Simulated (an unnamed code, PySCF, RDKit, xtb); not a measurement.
**Isomers of CH6Ge2S, a sample narrowed down**

Which of a sample of isomers of CH6Ge2S is the most stable in the gas at 298.15 K, and what are its properties? The sample is small against all isomers, and the most stable one of this formula need not be in it. One structure proposed beforehand is put among the starts (marked given), to see whether the search confirms or beats it.

Plan: many cheap relaxations first (GFN2-xTB), then density-functional screening, relaxation at B3LYP-D3(BJ)/def2-SVP, vibrations (at GFN2-xTB) and a final energy. The numbers are computed, not measured.

3 further runs of the same task are left out: 3 set aside as unsound or not needed.

**1. Candidates**

Isomers were drawn by moving bonds and hydrogen atoms under normal valences; this is a sample, not all of them. O–O, O–halogen and N–halogen bonds and N–N–N chains are not drawn. That gives 27 candidates.

c035 [CH3][Ge@@H]1[S][GeH2]1; c075 S[CH2][GeH]=[GeH2]; c083 [CH3][Ge]([SH])=[GeH2]; c181 S=[CH][GeH2][GeH3]; c193 [GeH3][Ge@@H]1[CH2][S]1; c212 [CH2]=[GeH][S][GeH3]; c258 [S]=[GeH][CH2][GeH3]; c265 S/[CH]=[GeH]/[GeH3]; c283 S[C](=[GeH2])[GeH3]; c331 [CH2]=[GeH][GeH2][SH]; c351 [CH3]/[GeH]=[GeH]\[SH]; c414 [CH2]1[GeH2][S][GeH2]1; c428 [SH]/[GeH]=[CH]\[GeH3]; c433 [CH3]/[GeH]=[GeH]/[SH]; c472 [GeH2]=[CH][S][GeH3]; c509 [GeH3][C@@H]1[S][GeH2]1; c554 [SH][GeH2][CH]=[GeH2]; c595 S=[C]([GeH3])[GeH3]; c623 [CH2]=[Ge]([SH])[GeH3]; c640 S/[CH]=[GeH]\[GeH3]; c733 [SH][Ge@@H]1[CH2][GeH2]1; c734 S[CH]1[GeH2][GeH2]1; c845 [CH3][Ge](=[S])[GeH3]; c865 [CH2]1[S][GeH2][GeH2]1; c871 [SH]/[GeH]=[CH]/[GeH3]; c948 C[S][GeH]=[GeH2]; c967 [CH3][GeH2][GeH]=[S].

Candidates are built by distance geometry, with a force field where one applies, in up to four conformers (letters a to d). 4 starts with atoms placed at random are added, to find patterns that the rules miss.

**2. Search with GFN2-xTB**

All 40 starts are relaxed the same way. One of them, c351a (drawn by moving bonds, embedded by distance geometry and UFF), in full:

File start.xyz:

```xyz
10
c351a
C     -0.567928    -1.064708     1.854910
Ge    -0.719980    -2.152488     0.910608
Ge     0.925625    -2.881188    -0.112006
S      1.690758    -1.426816    -1.158174
H      0.464773    -0.837303     2.119167
H     -0.878737    -0.390177     0.987914
H     -1.270942    -0.833616     2.701737
H     -0.405437    -3.241384     0.903461
H     -0.342911    -1.629084    -1.491172
H      2.032242    -1.956661     0.115440
```

Started as:

```sh
$ xtb start.xyz --gfn 2 --opt
```

The log of the run, shortened:

```text
* xtb version 6.7.1
[...]
          :  # basis functions                  40          :
[...]
          :  # electrons                        24          :
[...]
          :  Hamiltonian                  GFN2-xTB          :
[...]
          :  net charge                          0          :
          :  unpaired electrons                  0          :
[...]
   *** convergence criteria satisfied after 22 iterations ***
[...]
   *** GEOMETRY OPTIMIZATION CONVERGED AFTER 43 ITERATIONS ***
[...]
   *** convergence criteria satisfied after 3 iterations ***
[...]
         ::                     SUMMARY                     ::
         :::::::::::::::::::::::::::::::::::::::::::::::::::::
         :: total energy             -12.330795290829 Eh    ::
         :: gradient norm              0.000610107634 Eh/a0 ::
         :: HOMO-LUMO gap              3.239597159802 eV    ::
         ::.................................................::
         :: SCC energy               -12.399912367264 Eh    ::
         :: -> isotropic ES           -0.015937479748 Eh    ::
         :: -> anisotropic ES          0.000091186720 Eh    ::
         :: -> anisotropic XC          0.003375476391 Eh    ::
         :: -> dispersion             -0.009090015511 Eh    ::
         :: repulsion energy           0.069117076435 Eh    ::
         :: add. restraining           0.000000000000 Eh    ::
         :: total charge               0.000000000000 e     ::
         :::::::::::::::::::::::::::::::::::::::::::::::::::::
[...]
        12        2.0000           -0.3774783             -10.2717 (HOMO)
        13                         -0.2584253              -7.0321 (LUMO)
[...]
     #   Z          covCN         q      C6AA      α(0)
     1   6 C        3.647    -0.186    24.527     7.117
     2  32 Ge       2.073     0.252   247.788    32.774
     3  32 Ge       1.931     0.329   247.190    32.830
     4  16 S        1.807    -0.367   157.134    21.099
     5   1 H        0.925     0.040     2.453     2.449
     6   1 H        0.924     0.041     2.432     2.439
     7   1 H        0.924     0.040     2.447     2.446
     8   1 H        0.805    -0.168     8.855     4.674
     9   1 H        0.797    -0.165     8.672     4.628
    10   1 H        0.923     0.184     1.186     1.703
[...]
     #   Z sym  total        # sym  WBO       # sym  WBO       # sym  WBO
 ---------------------------------------------------------------------------
     1   6 C    3.959 --     2 Ge   1.068     7 H    0.955     6 H    0.954
                             5 H    0.947
     2  32 Ge   2.512 --     1 C    1.068     9 H    0.494     8 H    0.454
                             3 Ge   0.358
     3  32 Ge   2.584 --     4 S    1.216     8 H    0.494     9 H    0.453
                             2 Ge   0.358
     4  16 S    2.178 --     3 Ge   1.216    10 H    0.909
     5   1 H    0.998 --     1 C    0.947
     6   1 H    0.998 --     1 C    0.954
     7   1 H    0.998 --     1 C    0.955
     8   1 H    0.972 --     3 Ge   0.494     2 Ge   0.454
     9   1 H    0.973 --     2 Ge   0.494     3 Ge   0.453
    10   1 H    0.966 --     4 S    0.909
[...]
molecular dipole:
                 x           y           z       tot (Debye)
 q only:       -0.930      -0.556       0.269
   full:       -1.040      -0.563       0.341       3.130
molecular quadrupole (traceless):
[...]
          | TOTAL ENERGY              -12.330795290829 Eh   |
          | GRADIENT NORM               0.000610107634 Eh/α |
          | HOMO-LUMO GAP               3.239597159802 eV   |
           -------------------------------------------------
[...]
```

**3. What the search left**

32 of the 40 relaxations converged; 2 ended on a minimum already found. 30 distinct structures remain, the lowest 22 here:

| label | start | SMILES after | spin | energy (kcal/mol) | note |
| --- | --- | --- | --- | --- | --- |
| c885 | random | [CH3][GeH2][S][GeH] ‡ | singlet | 0.0 |  |
| c351a | drawn | [CH3][Ge]1[H][Ge]([SH])[H]1 ‡ | singlet | 12.6 | H-bridged |
| c433a | drawn | [CH3][GeH][GeH][SH] ‡ | singlet | 13.6 |  |
| c845a | drawn | [CH3][Ge](=[S])[GeH3] | singlet | 19.4 |  |
| c258a | drawn | [SH][Ge][CH2][GeH3] ‡ | singlet | 21.4 | bonds changed |
| c773 | random | [CH3][Ge][SH].[GeH2] ‡ | singlet | 21.7 | fell apart |
| c414a | drawn | [CH2]1[GeH2][S][GeH2]1 | singlet | 22.0 |  |
| c035a | drawn | [CH3][Ge@@H]1[S][GeH2]1 | singlet | 23.0 |  |
| c554b | drawn | [SH][GeH2][CH2][GeH] ‡ | singlet | 32.1 | bonds changed |
| c865a | given | [CH2]1[S][GeH2][GeH2]1 | singlet | 34.3 |  |
| c428a | drawn | [GeH3][Ge]1[CH2][SH]1 ‡ | singlet | 39.3 | bonds changed |
| c193a | drawn | [GeH3][Ge@@H]1[CH2][S]1 | singlet | 44.1 |  |
| c075a | drawn | [SH][CH2][GeH][GeH2] ‡ | singlet | 47.5 | bonds changed |
| c075c | drawn | [GeH2][GeH]1[CH2][SH]1 ‡ | singlet | 48.1 | bonds changed |
| c734a | drawn | [GeH3][CH]1[SH][GeH]1 ‡ | singlet | 49.7 | bonds changed |
| c331a | drawn | [CH2][Ge].[SH][GeH3] ‡ | singlet | 58.8 | fell apart |
| c623a | drawn | [CH2][Ge].[SH][GeH3] ‡ | singlet | 58.8 | fell apart |
| c733a | drawn | [SH][Ge@@H]1[CH2][GeH2]1 | singlet | 58.9 |  |
| c509a | drawn | [GeH3][C@@H]1[S][GeH2]1 | singlet | 59.0 |  |
| c950 | random | [SH][CH]([GeH])[GeH3] ‡ | singlet | 59.0 |  |
| c075b | drawn | [CH2]1[SH][GeH][Ge]1.[H][H] ‡ | singlet | 65.6 | fell apart |
| c181a | drawn | S=[CH][GeH2][GeH3] | singlet | 67.8 |  |

‡ marks the bonded skeleton alone, with all bonds drawn single: no Lewis structure was assigned that passes a check against the bond lengths.

**4. Second filter: single points**

A choice of the minima (the low ones first, few conformers of a pattern, up to a cap) and the lowest that fell apart get a single point at r2SCAN-D4/def2-SVP on the tight-binding geometry, and one at HF/STO-3G for comparison. The lowest singlets are also tried as triplets at the same geometry (label ending in t). The first, c885:

File input.yaml:

```yaml
crystal:
  periodic: [false, false, false]
  atoms:
    - {symbol: C, position_ang: [0.368701, 1.053678, -0.964099]}
    - {symbol: Ge, position_ang: [-0.528737, 0.152724, 2.951347]}
    - {symbol: Ge, position_ang: [-0.132877, -0.792445, -0.488570]}
    - {symbol: S, position_ang: [-1.556747, -0.799857, 1.229785]}
    - {symbol: H, position_ang: [1.070627, -1.645027, -0.150797]}
    - {symbol: H, position_ang: [-0.898847, -1.486437, -1.592210]}
    - {symbol: H, position_ang: [0.938976, 0.330577, 2.185454]}
    - {symbol: H, position_ang: [-0.502178, 1.598317, -1.319308]}
    - {symbol: H, position_ang: [0.765898, 1.566498, -0.090561]}
    - {symbol: H, position_ang: [1.124383, 1.055812, -1.743562]}
basis:
  gaussian:
    orbitals: def2-SVP
hamiltonian:
  xc: r2scan
  dispersion: d4
scf:
  lower_state_search: off
```

Started as:

```sh
$ dft run input.yaml --threads 2 --pin off --max-ram 4350MiB --events-out events.jsonl --progress --plain --runs-dir runs
```

The log of the run, shortened:

```text
Warning: RAYON_NUM_THREADS=2 ignored (pool sized by the plan → 2); use --threads N
Functional definition: r2SCAN
  name "r2SCAN"
[...]
1413 factors; their error is unknown
[...]
mean field -124987.32362360 eV, -4593.1994237166 hartree, gradient 2.8e-6 eV, S^2 0.000000; 0 other end points of the search recorded, 0 dependent functions left out
reference -124987.32363440 eV, -4593.1994241135 hartree; 46, 46 occupied and 80, 80 virtual orbitals, 1413 factors
Total energy: -124987.39012627 eV, -4593.2018676445 hartree
Checks for a lower state left out: stability, starts, cluster_reference, orbital_swaps, neighbouring_geometries, increment
```

It took 6.3 s on 2 threads of AMD EPYC (Zen 3), shared host; peak memory 0.18 GiB.

Relative energies in kcal/mol, each column from its lowest structure that stays in one piece:

| label | SMILES | spin | GFN2-xTB | HF/STO-3G | r2SCAN-D4/def2-SVP |
| --- | --- | --- | --- | --- | --- |
| c414a | [CH2]1[GeH2][S][GeH2]1 | singlet | 22.0 | 0.0 | 0.0 |
| c885 | [CH3][GeH2][S][GeH] ‡ | singlet | 0.0 | 43.2 | 7.5 |
| c845a | [CH3][Ge](=[S])[GeH3] | singlet | 19.4 | 40.7 | 11.8 |
| c035a | [CH3][Ge@@H]1[S][GeH2]1 | singlet | 23.0 | 52.6 | 14.2 |
| c258a | [SH][Ge][CH2][GeH3] ‡ | singlet | 21.4 | 51.7 | 23.4 |
| c351a | [CH3][Ge]1[H][Ge]([SH])[H]1 ‡ | singlet | 12.6 | 133.1 | 35.3 |
| c433a | [CH3][GeH][GeH][SH] ‡ | singlet | 13.6 | 104.0 | 38.8 |
| c885t | [CH3][GeH2][S][GeH] ‡ | triplet | – | – | 53.9 |
| c773 | [CH3][Ge][SH].[GeH2] ‡ | singlet | 21.7 | 132.1 | 54.2 |
| c845at | [CH3][Ge](=[S])[GeH3] | triplet | – | – | 63.5 |
| c414at | [CH2]1[GeH2][S][GeH2]1 | triplet | – | – | 111.1 |

‡ marks the bonded skeleton alone, with all bonds drawn single: no Lewis structure was assigned that passes a check against the bond lengths.

**5. Relaxing the best candidates**

4 candidates are relaxed at B3LYP-D3(BJ)/def2-SVP (chosen among the lowest in one piece). The first, c414a:

File input.yaml:

```yaml
crystal:
  periodic: [false, false, false]
  atoms:
    - {symbol: C, position_ang: [-0.756663, -2.038557, 1.044487]}
    - {symbol: Ge, position_ang: [0.543862, -0.705714, 1.766054]}
    - {symbol: Ge, position_ang: [0.265014, -2.292679, -0.652604]}
    - {symbol: S, position_ang: [1.840314, -0.826587, -0.050030]}
    - {symbol: H, position_ang: [-1.756149, -1.635904, 0.895473]}
    - {symbol: H, position_ang: [-0.835786, -2.941456, 1.645923]}
    - {symbol: H, position_ang: [1.284506, -1.123167, 3.021912]}
    - {symbol: H, position_ang: [-0.000184, 0.692767, 1.984907]}
    - {symbol: H, position_ang: [0.834878, -3.680390, -0.875005]}
    - {symbol: H, position_ang: [-0.450580, -1.870295, -1.921139]}
basis:
  gaussian:
    orbitals: def2-SVP
total_charge: 0
hamiltonian:
  xc: {name: B3LYP}
  dispersion: d3bj
scf:
  lower_state_search: off
relax:
  f_tol: 0.006
```

Started as:

```sh
$ dft run input.yaml --threads 2 --pin off --max-ram 4350MiB --events-out events.jsonl --progress --plain --runs-dir runs
```

The log of the run, shortened:

```text
Warning: RAYON_NUM_THREADS=2 ignored (pool sized by the plan → 2); use --threads N
[...]
Functional definition: B3LYP
  name "B3LYP"
[...]
1337 factors; integrals over basis functions are off by at most 3.5e-4 eV
[...]
mean field -124992.11798732 eV, -4593.3756133337 hartree, gradient 3.3e-6 eV, S^2 0.000000; 0 other end points of the search recorded, 0 dependent functions left out
[...]
reference -124992.11826537 eV, -4593.3756235517 hartree; 46, 46 occupied and 80, 80 virtual orbitals, 1337 factors
relax step   1: F+E_penalty+E_count = -124992.64433904 eV  Δ(F+E_penalty+E_count) = +0.000e0 eV  max|allowed force component| = 6.613e-1 eV/Å  Δτ_max = 0.0000 Å  (14 SCF iters, accepted)
[...]
relax step   5: F+E_penalty+E_count = -124992.70382166 eV  Δ(F+E_penalty+E_count) = -2.285e-4 eV  max|allowed force component| = 8.757e-3 eV/Å  Δτ_max = 0.0046 Å  (14 SCF iters, accepted)
[...]
Atom 1 at     0.544161    -0.703994     1.768709 Å, force    -0.000166     0.000108     0.000074 eV/Å
Atom 2 at     0.264666    -2.294513    -0.655219 Å, force    -0.000170     0.000001    -0.000100 eV/Å
Atom 3 at     1.880936    -0.808251    -0.066924 Å, force     0.001009     0.000176    -0.000235 eV/Å
Atom 4 at    -1.745648    -1.618438     0.882869 Å, force     0.000438     0.000482    -0.000371 eV/Å
Atom 5 at    -0.811176    -2.943474     1.644568 Å, force     0.000881    -0.000001    -0.000096 eV/Å
Atom 6 at     1.279784    -1.161683     3.046536 Å, force     0.000042     0.000170    -0.000076 eV/Å
Atom 7 at    -0.043132     0.708507     1.976973 Å, force     0.000085    -0.000027    -0.000096 eV/Å
Atom 8 at     0.830618    -3.717767    -0.848896 Å, force     0.000034     0.000133    -0.000132 eV/Å
Atom 9 at    -0.493104    -1.852182    -1.925483 Å, force     0.000095     0.000067     0.000047 eV/Å
Dipole moment:    -0.426211    -0.198939     0.179682 e Å
Checks for a lower state left out: stability, starts, cluster_reference, orbital_swaps, neighbouring_geometries, increment
```

Run time: 57 s. Hardware: 2 threads of AMD EPYC (Zen 3), shared host; peak memory 0.32 GiB.

Energy change by step (eV): 0.0000, -0.0567, -0.0589, -0.0593, -0.0595, -0.0595.

After the run. Bond lengths: C1–Ge2 1.984 Å, C1–Ge3 1.984 Å, Ge2–S4 2.273 Å, Ge3–S4 2.273 Å, C1–H5 1.099 Å, C1–H6 1.099 Å, Ge2–H7 1.544 Å, Ge2–H8 1.544 Å, Ge3–H9 1.544 Å, Ge3–H10 1.544 Å. Some angles: C1–Ge2–S4 92.9°, Ge2–C1–Ge3 94.4°, C1–Ge3–S4 92.9°, Ge2–S4–Ge3 79.7°, C1–Ge2–H7 114.5°, C1–Ge2–H8 114.5°, S4–Ge2–H7 112.0°, S4–Ge2–H8 112.0°, Ge2–C1–H5 113.2°, Ge2–C1–H6 113.2°.

**6. Ranking at B3LYP-D3(BJ)/def2-SVP**

| label | spin | r2SCAN-D4/def2-SVP (kcal/mol) | B3LYP-D3(BJ)/def2-SVP, relaxed (kcal/mol) | time |
| --- | --- | --- | --- | --- |
| c414a | singlet | 0.0 | 0.0 | 57 s |
| c885 | singlet | 7.5 | 0.9 | 1.9 min |
| c035a | singlet | 14.2 | 3.9 | 2.3 min |
| c845a | singlet | 11.8 | 8.5 | 5 min |

c414a: Bond lengths: C1–Ge2 1.984 Å, C1–Ge3 1.984 Å, Ge2–S4 2.273 Å, Ge3–S4 2.273 Å, C1–H5 1.099 Å, C1–H6 1.099 Å, Ge2–H7 1.544 Å, Ge2–H8 1.544 Å, Ge3–H9 1.544 Å, Ge3–H10 1.544 Å. Some angles: C1–Ge2–S4 92.9°, Ge2–C1–Ge3 94.4°, C1–Ge3–S4 92.9°, Ge2–S4–Ge3 79.7°, C1–Ge2–H7 114.5°, C1–Ge2–H8 114.5°, S4–Ge2–H7 112.0°, S4–Ge2–H8 112.0°, Ge2–C1–H5 113.2°, Ge2–C1–H6 113.2°.

c885: Bond lengths: C1–Ge3 1.959 Å, Ge2–S4 2.245 Å, Ge3–S4 2.270 Å, Ge3–H5 1.542 Å, Ge3–H6 1.545 Å, Ge2–H7 1.612 Å, C1–H8 1.100 Å, C1–H9 1.099 Å, C1–H10 1.101 Å. Some angles: C1–Ge3–S4 109.2°, Ge2–S4–Ge3 105.3°, C1–Ge3–H5 111.9°, C1–Ge3–H6 111.1°, S4–Ge3–H5 108.3°, S4–Ge3–H6 105.9°, Ge3–C1–H8 109.8°, Ge3–C1–H9 109.6°, Ge3–C1–H10 110.1°, S4–Ge2–H7 95.5°.

c035a: Bond lengths: C1–Ge2 1.960 Å, Ge2–Ge3 2.370 Å, Ge2–S4 2.284 Å, Ge3–S4 2.291 Å, C1–H5 1.100 Å, C1–H6 1.100 Å, C1–H7 1.098 Å, Ge2–H8 1.541 Å, Ge3–H9 1.539 Å, Ge3–H10 1.539 Å. Some angles: C1–Ge2–Ge3 122.7°, C1–Ge2–S4 114.3°, Ge3–Ge2–S4 58.9°, Ge2–Ge3–S4 58.7°, Ge2–S4–Ge3 62.4°, C1–Ge2–H8 114.1°, Ge3–Ge2–H8 120.1°, S4–Ge2–H8 113.4°, Ge2–C1–H5 109.4°, Ge2–C1–H6 110.3°.

c845a: Bond lengths: C1–Ge2 1.969 Å, Ge2–Ge3 2.456 Å, Ge2–S4 2.050 Å, C1–H5 1.098 Å, C1–H6 1.102 Å, C1–H7 1.102 Å, Ge3–H8 1.544 Å, Ge3–H9 1.544 Å, Ge3–H10 1.537 Å. Some angles: C1–Ge2–Ge3 113.5°, C1–Ge2–S4 122.9°, Ge3–Ge2–S4 123.7°, Ge2–C1–H5 109.4°, Ge2–C1–H6 109.5°, Ge2–C1–H7 109.6°, Ge2–Ge3–H8 109.4°, Ge2–Ge3–H9 109.5°, Ge2–Ge3–H10 109.6°, H5–C1–H6 110.0°.

**7. Vibrations and thermal terms**

The lowest few in one piece go on as finalists (c845a drops out). In this search the thermal terms come from GFN2-xTB at its own nearest minimum. The first, c414a:

File start.xyz:

```xyz
10
c414a
C     -0.737893    -2.030187     1.036846
Ge     0.544161    -0.703994     1.768709
Ge     0.264666    -2.294513    -0.655219
S      1.880936    -0.808251    -0.066924
H     -1.745648    -1.618438     0.882869
H     -0.811176    -2.943474     1.644568
H      1.279784    -1.161683     3.046536
H     -0.043132     0.708507     1.976973
H      0.830618    -3.717767    -0.848896
H     -0.493104    -1.852182    -1.925483
```

Started as:

```sh
$ xtb start.xyz --gfn 2 --ohess tight
```

The log of the run, shortened:

```text
* xtb version 6.7.1
[...]
          :  # basis functions                  40          :
[...]
          :  # electrons                        24          :
[...]
          :  Hamiltonian                  GFN2-xTB          :
[...]
          :  net charge                          0          :
          :  unpaired electrons                  0          :
[...]
   *** convergence criteria satisfied after 12 iterations ***
[...]
   *** GEOMETRY OPTIMIZATION CONVERGED AFTER 8 ITERATIONS ***
[...]
   *** convergence criteria satisfied after 3 iterations ***
[...]
         ::                     SUMMARY                     ::
         :::::::::::::::::::::::::::::::::::::::::::::::::::::
         :: total energy             -12.315778716564 Eh    ::
         :: gradient norm              0.000242977387 Eh/a0 ::
         :: HOMO-LUMO gap              4.852364797793 eV    ::
         ::.................................................::
         :: SCC energy               -12.390932590299 Eh    ::
         :: -> isotropic ES           -0.000322646804 Eh    ::
         :: -> anisotropic ES          0.000875637829 Eh    ::
         :: -> anisotropic XC          0.005619745426 Eh    ::
         :: -> dispersion             -0.007533214227 Eh    ::
         :: repulsion energy           0.075153873735 Eh    ::
         :: add. restraining           0.000000000000 Eh    ::
         :: total charge              -0.000000000000 e     ::
         :::::::::::::::::::::::::::::::::::::::::::::::::::::
[...]
        12        2.0000           -0.3754030             -10.2152 (HOMO)
        13                         -0.1970819              -5.3629 (LUMO)
[...]
molecular dipole:
                 x           y           z       tot (Debye)
 q only:       -0.819      -0.382       0.345
   full:       -1.122      -0.523       0.473       3.368
molecular quadrupole (traceless):
[...]
          | TOTAL ENERGY              -12.315778716567 Eh   |
          | TOTAL ENTHALPY            -12.252634004192 Eh   |
          | TOTAL FREE ENERGY         -12.292091042733 Eh   |
          | GRADIENT NORM               0.000242956888 Eh/α |
[...]
```

**8. Thermal terms of the finalists**

As xtb prints them, at 298.15 K, with its own treatment of low modes:

| label | SMILES | spin | lowest mode (cm⁻¹) | zero-point (kcal/mol) | G − E (kcal/mol) |
| --- | --- | --- | --- | --- | --- |
| c414a | [CH2]1[GeH2][S][GeH2]1 | singlet | 67 | 34.6 | 14.9 |
| c885 | [CH3][GeH2][S][GeH] ‡ | singlet | 52 | 35.7 | 14.1 |
| c035a | [CH3][Ge@@H]1[S][GeH2]1 | singlet | 85 | 35.5 | 14.1 |

‡ marks the bonded skeleton alone, with all bonds drawn single: no Lewis structure was assigned that passes a check against the bond lengths.

**9. Last filter: a higher level**

Each finalist gets a single point at CCSD(T)/def2-SVP + MP2/def2-TZVPP - MP2/def2-SVP.

c414a, CCSD(T)/def2-SVP:

File input.yaml:

```yaml
basis:
  gaussian:
    orbitals: def2-SVP
crystal:
  periodic: [false, false, false]
  atoms:
    - {symbol: C, position_ang: [-0.737893, -2.030187, 1.036846]}
    - {symbol: Ge, position_ang: [0.544161, -0.703994, 1.768709]}
    - {symbol: Ge, position_ang: [0.264666, -2.294513, -0.655219]}
    - {symbol: S, position_ang: [1.880936, -0.808251, -0.066924]}
    - {symbol: H, position_ang: [-1.745648, -1.618438, 0.882869]}
    - {symbol: H, position_ang: [-0.811176, -2.943474, 1.644568]}
    - {symbol: H, position_ang: [1.279784, -1.161683, 3.046536]}
    - {symbol: H, position_ang: [-0.043132, 0.708507, 1.976973]}
    - {symbol: H, position_ang: [0.830618, -3.717767, -0.848896]}
    - {symbol: H, position_ang: [-0.493104, -1.852182, -1.925483]}
correlation:
  method: ccsd_t
  frozen_orbitals: {C: 1, S: 5, H: 0, Ge: 9}
```

Started as:

```sh
$ dft run input.yaml --threads 2 --pin off --max-ram 4350MiB --events-out events.jsonl --progress --plain --runs-dir runs
```

The log of the run, shortened:

```text
Warning: RAYON_NUM_THREADS=2 ignored (pool sized by the plan → 2); use --threads N
Functional definition: HF
  name "HF"
[...]
1248 factors; integrals over basis functions are off by at most 1.4e-3 eV
[...]
mean field -124872.55469602 eV, -4588.9817434211 hartree, gradient 2.8e-6 eV, S^2 0.000000; 0 other end points of the search recorded, 0 dependent functions left out
24 core orbitals not correlated: weight in the atoms' cores, before any rotation towards them, 1.000 or more for the frozen orbitals, at most 0.000 for the correlated occupied ones
reference -124872.55469602 eV, -4588.9817434211 hartree; 22, 22 occupied and 80, 80 virtual orbitals, 1248 factors
second order -19.79162284 eV of doubles, -0.00000000 eV of singles
cycle   1  -19.91376530 eV  change   -1.2e-1 eV  update   1.1e-1
[...]
cycle   8  -20.65992345 eV  change   -3.1e-5 eV  update   4.4e-5
perturbative correction -0.67983585 eV, -0.0249835065 hartree
Total energy: -124893.89445531 eV, -4589.7659651105 hartree
```

It took 72 s on 2 threads of AMD EPYC (Zen 3), shared host; peak memory 0.69 GiB.

[end of part 1 of 2]
